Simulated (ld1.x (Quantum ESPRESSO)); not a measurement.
# Ra: generating and testing a TM potential

Do these settings give a usable potential? It is generated, then checked for transferability, scattering, ghosts and hardness.

The numbers are computed with ld1.x (Quantum ESPRESSO) 7.5 (PBE, scalar-relativistic, spin-unpolarised reference atom).

### 1 The atom and the settings

The settings as typed:

```
element                 : radium (Ra, Z = 88)
type                    : norm-conserving Troullier–Martins (Kleinman–Bylander form)
frozen core             : [Rn]
valence charge          : 2
reference configuration : 6d0 7s1.5 7p0.5
partial waves           : 7s (bound): rc 3.95 bohr; 7p (bound): rc 3.80 bohr; 6d (bound, empty): rc 3.15 bohr
local potential         : the d channel
core correction         : not asked for
```

The nodes and maxima of the atom's own shells, from an earlier all-electron run, set the scale for the radii.

All-electron outer shells of the reference configuration (PBE, scalar-relativistic, ld1.x):

```json
{"shell": "6s", "level (eV)": "-35.68", "outermost node (bohr)": "0.86", "outermost maximum (bohr)": "1.53"}
{"shell": "6p", "level (eV)": "-17.27", "outermost node (bohr)": "0.98", "outermost maximum (bohr)": "1.84"}
{"shell": "7s", "level (eV)": "-3.67", "outermost node (bohr)": "1.99", "outermost maximum (bohr)": "4.05"}
{"shell": "6d", "level (eV)": "-1.77", "outermost node (bohr)": "1.22", "outermost maximum (bohr)": "2.96"}
{"shell": "7p", "level (eV)": "-1.33", "outermost node (bohr)": "2.55", "outermost maximum (bohr)": "5.67"}
```

### 2 Generation

Contents of Ra.in:

```
 &input
   title='Ra', zed=88., rel=1, dft='PBE', iswitch=3,
   config='[Rn] 6d0 7s1.5 7p0.5',
   nld=3, rlderiv=4.30, eminld=-2.0, emaxld=5.0, deld=0.02
 /
 &inputp
   pseudotype=2, tm=.true., lloc=2,
   nlcc=.false.,
   file_pseudopw='Ra.UPF', file_wfcaegen='ae.wfc', file_wfcncgen='nc.wfc', file_beta='beta', file_chi='chi'
 /
3
7S  1  0   1.50   0.00  3.95  3.95  0.0
7P  2  1   0.50   0.00  3.80  3.80  0.0
6D  3  2   0.00   0.00  3.15  3.15  0.0
 &test
   configts(1)='6d0 7s1.5 7p0.5'
 /
```

Command:

```sh
ld1.x < Ra.in > Ra.out
```

What the program wrote to Ra.out (without the banner and most projector matrices):

```text
     Program LD1 v.7.5
     --------------------------- All-electron run ----------------------------

     Ra
     scalar relativistic calculation

     atomic number is 88.00
     dft =PBE   lsd =0 sic =0 latt =0  beta=0.20 tr2=1.0E-14
     Exchange-correlation= PBE
                           (   1   4   3   4   0   0   0)
     mesh =1287 r(mesh) =  99.25211 a.u. xmin = -7.00 dx = 0.01250
     1 Ry =  13.60569312 eV, c = 137.03599908

     n l     nl                  e(Ry)          e(Ha)          e(eV)
     1 0     1S 1( 2.00)     -7661.8532     -3830.9266   -104244.8237
     2 0     2S 1( 2.00)     -1408.0980      -704.0490    -19158.1496
     2 1     2P 1( 6.00)     -1185.8244      -592.9122    -16133.9634
     3 0     3S 1( 2.00)      -349.3240      -174.6620     -4752.7952
     3 1     3P 1( 6.00)      -286.9127      -143.4564     -3903.6468
     4 0     4S 1( 2.00)       -85.7453       -42.8727     -1166.6248
     4 1     4P 1( 6.00)       -65.3351       -32.6676      -888.9298
     3 2     3D 1(10.00)      -229.2016      -114.6008     -3118.4464
     5 0     5S 1( 2.00)       -17.8730        -8.9365      -243.1741
     5 1     5P 1( 6.00)       -11.7847        -5.8924      -160.3391
     4 2     4D 1(10.00)       -43.5869       -21.7935      -593.0303
     6 0     6S 1( 2.00)        -2.6224        -1.3112       -35.6790
     5 2     5D 1(10.00)        -5.1390        -2.5695       -69.9195
     4 3     4F 1(14.00)       -20.0818       -10.0409      -273.2263
     6 1     6P 1( 6.00)        -1.2693        -0.6346       -17.2695
     6 2     6D 1( 0.00)        -0.1304        -0.0652        -1.7748
     7 0     7S 1( 1.50)        -0.2699        -0.1349        -3.6721
     7 1     7P 1( 0.50)        -0.0977        -0.0488        -1.3290

     final scf error:  7.3E-15 reached in  35 iterations

     Etot =  -49948.544940 Ry,  -24974.272470 Ha, -679584.574387 eV

     Ekin =   57794.579271 Ry,   28897.289635 Ha,  786335.309730 eV
     Encl = -125670.255239 Ry,  -62835.127619 Ha,-1709830.927468 eV
     Eh   =   18799.620728 Ry,    9399.810364 Ha,  255781.870461 eV
     Exc  =    -872.489700 Ry,    -436.244850 Ha,  -11870.827110 eV

     normalization and overlap integrals

     s(1S/1S) =  1.000000  <r> =   0.0145  <r2> =    0.0003  r(max) =   0.0087
     s(2S/2S) =  1.000000  <r> =   0.0612  <r2> =    0.0044  r(max) =   0.0516
     s(2P/2P) =  1.000000  <r> =   0.0564  <r2> =    0.0039  r(max) =   0.0438
     s(3S/3S) =  1.000000  <r> =   0.1578  <r2> =    0.0285  r(max) =   0.1455
     s(3P/3P) =  1.000000  <r> =   0.1611  <r2> =    0.0301  r(max) =   0.1474
     s(4S/4S) =  1.000000  <r> =   0.3438  <r2> =    0.1333  r(max) =   0.3239
     s(4P/4P) =  1.000000  <r> =   0.3687  <r2> =    0.1543  r(max) =   0.3448
     s(3D/3D) =  1.000000  <r> =   0.1463  <r2> =    0.0250  r(max) =   0.1207
     s(5S/5S) =  1.000000  <r> =   0.7314  <r2> =    0.5980  r(max) =   0.6857
     s(5P/5P) =  1.000000  <r> =   0.8256  <r2> =    0.7652  r(max) =   0.7673
     s(4D/4D) =  1.000000  <r> =   0.3842  <r2> =    0.1700  r(max) =   0.3491
     s(6S/6S) =  1.000000  <r> =   1.6734  <r2> =    3.1319  r(max) =   1.5260
     s(5D/5D) =  1.000000  <r> =   0.9957  <r2> =    1.1295  r(max) =   0.8804
     s(4F/4F) =  1.000000  <r> =   0.3877  <r2> =    0.1772  r(max) =   0.3081
     s(6P/6P) =  1.000000  <r> =   2.0905  <r2> =    4.9327  r(max) =   1.8407
     s(6D/6D) =  1.000000  <r> =   4.1412  <r2> =   20.7590  r(max) =   2.9599
     s(7S/7S) =  1.000000  <r> =   4.6858  <r2> =   24.7987  r(max) =   4.0457
     s(7P/7P) =  1.000000  <r> =   6.7726  <r2> =   52.2184  r(max) =   5.6699

     ------------------------ End of All-electron run ------------------------

     --------------------- Generating NC pseudopotential ---------------------

      Generating local pot.: lloc=2, matching radius rcloc =   3.1500

      Wfc   7S  rcut= 3.946  Using Troullier-Martins method

      Wfc   7P  rcut= 3.753  Using Troullier-Martins method

     ------------------- End of pseudopotential generation -------------------

     [... the all-electron block is printed once more ...]


     Computing logarithmic derivative in   4.27991
     Computing logarithmic derivative in   4.27991
     Computing the partial wave expansion
     R is outside the sphere for l=    0 j= 0.00
     R is outside the sphere for l=    1 j= 0.00
       no projector for channel:   2

     ---------------------- Testing the pseudopotential ----------------------

     Ra
     scalar relativistic calculation

     atomic number is 88.00   valence charge is  2.00
     dft =PBE   lsd =0 sic =0 latt =0  beta=0.20 tr2=1.0E-14
     mesh =1287 r(mesh) =  99.25211 xmin = -7.00 dx = 0.01250

     n l     nl             e AE (Ry)        e PS (Ry)    De AE-PS (Ry)
     3 2     6D   1( 0.00)       -0.13045       -0.13045        0.00000
     1 0     7S   1( 1.50)       -0.26990       -0.26990        0.00000
     2 1     7P   1( 0.50)       -0.09768       -0.09768       -0.00000

     eps = 1.9E-15  iter = 16

     Etot =  -49948.544940 Ry,  -24974.272470 Ha, -679584.574387 eV
     Etotps =    -1.029053 Ry,      -0.514527 Ha,     -14.000983 eV

     Ekin =       0.289887 Ry,       0.144943 Ha,       3.944107 eV
     Encl =      -1.912253 Ry,      -0.956126 Ha,     -26.017525 eV
     Ehrt =       0.694636 Ry,       0.347318 Ha,       9.451001 eV
     Ecxc =      -0.409741 Ry,      -0.204870 Ha,      -5.574807 eV
     Epseu=       0.308418 Ry,       0.154209 Ha,       4.196241 eV

     ---------------------- End of pseudopotential test ----------------------
```

Run time: 5 s. Hardware: 1 thread of Neoverse-V1, shared host. (Generation and the later configuration tests together.)

All-electron and pseudo partial waves u(r) = r·R(r), from the program's wave files:

```
r (bohr)    7s AE   7s PS
   0.198  -0.0459  0.0084
   0.395   0.0148  0.0172
   0.593   0.1600  0.0272
   0.790   0.0416  0.0389
   0.988  -0.1319  0.0531
   1.185  -0.2354  0.0704
   1.383  -0.2519  0.0919
   1.580  -0.2029  0.1181
   1.778  -0.1149  0.1500
   1.975  -0.0107  0.1874
   2.173   0.0956  0.2303
   2.370   0.1939  0.2771
   2.568   0.2804  0.3262
   2.765   0.3522  0.3744
   2.963   0.4102  0.4192
   3.160   0.4546  0.4574
   3.358   0.4872  0.4878
   3.555   0.5093  0.5094
   3.753   0.5227  0.5227
   3.950   0.5287  0.5287
   4.148   0.5285  0.5285
   4.345   0.5232  0.5232
   4.542   0.5136  0.5136
   4.740   0.5004  0.5004
   4.938   0.4844  0.4844
   5.135   0.4664  0.4664
```

[end of part 1 of 2]
